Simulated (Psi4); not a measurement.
# r2SCAN/def2-QZVPP (sweep point 6) run of GaF (SMILES [F][Ga])

What is the vertical ionisation energy of GaF at r2SCAN/def2-QZVPP (sweep point 6)? The job is set up through a Python script.

Program for the calculation: Psi4 1.11.

### Step 1. The structure to begin with

GaF: 2 atoms, total charge 0, spin state singlet. As SMILES, `[F][Ga]`. Geometry: a GFN2-xTB relaxation, a rough one for these elements and not checked as a minimum.

Bond lengths: F1–Ga2 1.799 Å.

### Step 2. The energy at r2SCAN/def2-QZVPP (sweep point 6)

run.py reads:

```python
import psi4

psi4.set_memory(1600000000)
psi4.set_num_threads(1)
psi4.set_output_file('run.log', False)

m = psi4.geometry("""
0 1
F      0.000000     0.000000     0.000000
Ga     0.000000     0.000000     1.799150
symmetry c1
""")

psi4.set_options({
    'basis': 'def2-QZVPP',
    'reference': 'rks',
    'puream': True,
    'scf_type': 'pk',
    'dft_radial_points': 99,
    'dft_spherical_points': 590,
})

e_tot = psi4.energy('r2scan', molecule=m)
print(f'r2scan energy: {e_tot:.10f} Eh')
for k, v in sorted(psi4.core.scalar_variables().items()):
    print(f'{k:45s} {v:18.10f}')
```

Started as:

```console
$ python run.py
```

run.log:

```text
[...]
  Running in c1 symmetry.
[...]
  Nuclear repulsion =   82.061218784942895
[...]
  Multiplicity = 1
[...]
  Nalpha       = 20
  Nbeta        = 20
[...]
    Number of basis functions: 146
[...]
   @RKS iter   1: -2022.68220246552983   -1.40292e+00   2.62325e-02 ADIIS/DIIS
[...]
   @RKS iter  10: -2024.79122448363864   -9.20772e-09   2.09720e-07 DIIS
[...]
    Orbital Energies [Eh]
    ---------------------
    Doubly Occupied:
       1A   -371.984732     2A    -45.729746     3A    -40.452475
       4A    -40.452475     5A    -40.449735     6A    -24.424115
       7A     -5.440433     8A     -3.706901     9A     -3.706901
      10A     -3.698710    11A     -1.069072    12A     -0.754183
      13A     -0.754183    14A     -0.748479    15A     -0.748479
      16A     -0.744599    17A     -0.401531    18A     -0.331303
      19A     -0.331303    20A     -0.260213
[...]
  @RKS Final Energy: -2024.79122448363864
   => Energetics <=
    Nuclear Repulsion Energy =             82.0612187849428949
    One-Electron Energy =               -2988.1957649683681666
    Two-Electron Energy =                 966.8318380315261038
    DFT Exchange-Correlation Energy =     -85.4885163317395183
    Empirical Dispersion Energy =           0.0000000000000000
    VV10 Nonlocal Energy =                  0.0000000000000000
    Total Energy =                      -2024.7912244836386435
[...]
 Multipole Moments:
 ------------------------------------------------------------------------------------
     Multipole            Electronic (a.u.)      Nuclear  (a.u.)        Total (a.u.)
 ------------------------------------------------------------------------------------
 L = 1.  Multiply by 2.5417464519 to convert [e a0] to [Debye]
 Dipole X            :          0.0000000            0.0000000            0.0000000
 Dipole Y            :          0.0000000            0.0000000            0.0000000
 Dipole Z            :          2.0811006           -1.2134090            0.8676916
 Magnitude           :                                                    0.8676916
[...]
```

Standard output:

```text
r2scan energy: -2024.7912244836 Eh
CURRENT ENERGY                                  -2024.7912244836
CURRENT REFERENCE ENERGY                        -2024.7912244836
DD SOLVATION ENERGY                                 0.0000000000
DFT FUNCTIONAL TOTAL ENERGY                     -2024.7912244836
DFT TOTAL ENERGY                                -2024.7912244836
DFT VV10 ENERGY                                     0.0000000000
DFT XC ENERGY                                     -85.4885163317
GRID ELECTRONS ALPHA                               20.0000003728
GRID ELECTRONS BETA                                20.0000003728
GRID ELECTRONS TOTAL                               40.0000007456
NUCLEAR REPULSION ENERGY                           82.0612187849
ONE-ELECTRON ENERGY                             -2988.1957649684
PCM POLARIZATION ENERGY                             0.0000000000
PE ENERGY                                           0.0000000000
SCF ITERATION ENERGY                            -2024.7912244836
SCF ITERATIONS                                     10.0000000000
SCF TOTAL ENERGY                                -2024.7912244836
TWO-ELECTRON ENERGY                               966.8318380315
XC GRID RADIAL POINTS                              99.0000000000
XC GRID SPHERICAL POINTS                          590.0000000000
XC GRID TOTAL POINTS                           112467.0000000000
```

Run time: 23 s. Hardware: 1 thread of Intel Xeon Platinum 8375C at 2.90GHz (Ice Lake), shared host; peak memory 1.3 GiB.

### Step 3. The doublet cation at the same level

job.py reads:

```python
import psi4

psi4.set_memory(1600000000)
psi4.set_num_threads(1)
psi4.set_output_file('output.dat', False)

geom = psi4.geometry("""
1 2
F      0.000000     0.000000     0.000000
Ga     0.000000     0.000000     1.799150
symmetry c1
""")

psi4.set_options({
    'basis': 'def2-QZVPP',
    'reference': 'uks',
    'puream': True,
    'scf_type': 'pk',
    'dft_radial_points': 99,
    'dft_spherical_points': 590,
    'maxiter': 150,
})

e_tot = psi4.energy("r2scan", molecule=geom)
print('E =', round(e_tot, 9))
```

Started as:

```console
$ python job.py
```

output.dat:

```text
[...]
  Running in c1 symmetry.
[...]
  Nuclear repulsion =   82.061218784942895
[...]
  Multiplicity = 2
[...]
  Nalpha       = 20
  Nbeta        = 19
[...]
    Number of basis functions: 146
[...]
   @UKS iter   1: -2022.12612790096296   -8.46842e-01   2.64322e-02 ADIIS/DIIS
[...]
   @UKS iter  12: -2024.40758218757219   -9.54137e-08   7.22122e-07 DIIS
[...]
   @S^2 Observed:                7.555511855E-01
[...]
    Orbital Energies [Eh]
    ---------------------
    Alpha Occupied:
       1A   -372.340624     2A    -46.080287     3A    -40.803568
       4A    -40.803567     5A    -40.801154     6A    -24.737910
       7A     -5.793122     8A     -4.059818     9A     -4.059818
      10A     -4.051370    11A     -1.371464    12A     -1.106139
      13A     -1.106139    14A     -1.100574    15A     -1.100574
      16A     -1.096020    17A     -0.712989    18A     -0.615459
      19A     -0.615458    20A     -0.587465
    Alpha Virtual:
      21A     -0.350154    22A     -0.350154    23A     -0.238328
      24A     -0.071207    25A     -0.015289    26A     -0.015288
[...]
  @UKS Final Energy: -2024.40758218757219
   => Energetics <=
    Nuclear Repulsion Energy =             82.0612187849428949
    One-Electron Energy =               -2974.8072244185823365
    Two-Electron Energy =                 953.5508274433295810
    DFT Exchange-Correlation Energy =     -85.2124039972622427
    Empirical Dispersion Energy =           0.0000000000000000
    VV10 Nonlocal Energy =                  0.0000000000000000
    Total Energy =                      -2024.4075821875721886
[...]
 Multipole Moments:
 ------------------------------------------------------------------------------------
     Multipole            Electronic (a.u.)      Nuclear  (a.u.)        Total (a.u.)
 ------------------------------------------------------------------------------------
 L = 1.  Multiply by 2.5417464519 to convert [e a0] to [Debye]
 Dipole X            :         -0.0000000            0.0000000           -0.0000000
 Dipole Y            :         -0.0000000            0.0000000           -0.0000000
 Dipole Z            :          2.6869975           -1.2134090            1.4735886
 Magnitude           :                                                    1.4735886
[...]
```

The script printed:

```text
E = -2024.407582188
```

Wall time 35 s (1 thread of Intel Xeon Platinum 8375C at 2.90GHz (Ice Lake), shared host); peak memory 1.3 GiB.

### Step 4. Summary of results

Level: r2SCAN/def2-QZVPP (sweep point 6).

```
                                          quantity           value
                         singlet GaF: total energy  -2024.79122 Eh
                        singlet GaF: dipole moment          2.21 D
                          singlet GaF: HOMO energy        -7.08 eV
                          singlet GaF: LUMO energy        -2.00 eV
                        singlet GaF: HOMO–LUMO gap         5.08 eV
                      doublet cation: total energy  -2024.40758 Eh
doublet cation: HOMO energy (highest over α and β)       -15.99 eV
 doublet cation: LUMO energy (lowest over α and β)       -13.69 eV
                              doublet cation: ⟨S²⟩           0.756
vertical ionisation energy (to the doublet cation)       10.439 eV
```

In words: Removing an electron at fixed nuclei costs 10.44 eV (241 kcal/mol). −ε(HOMO) before ionisation, 7.08 eV, is 3.36 eV below this ionisation energy.
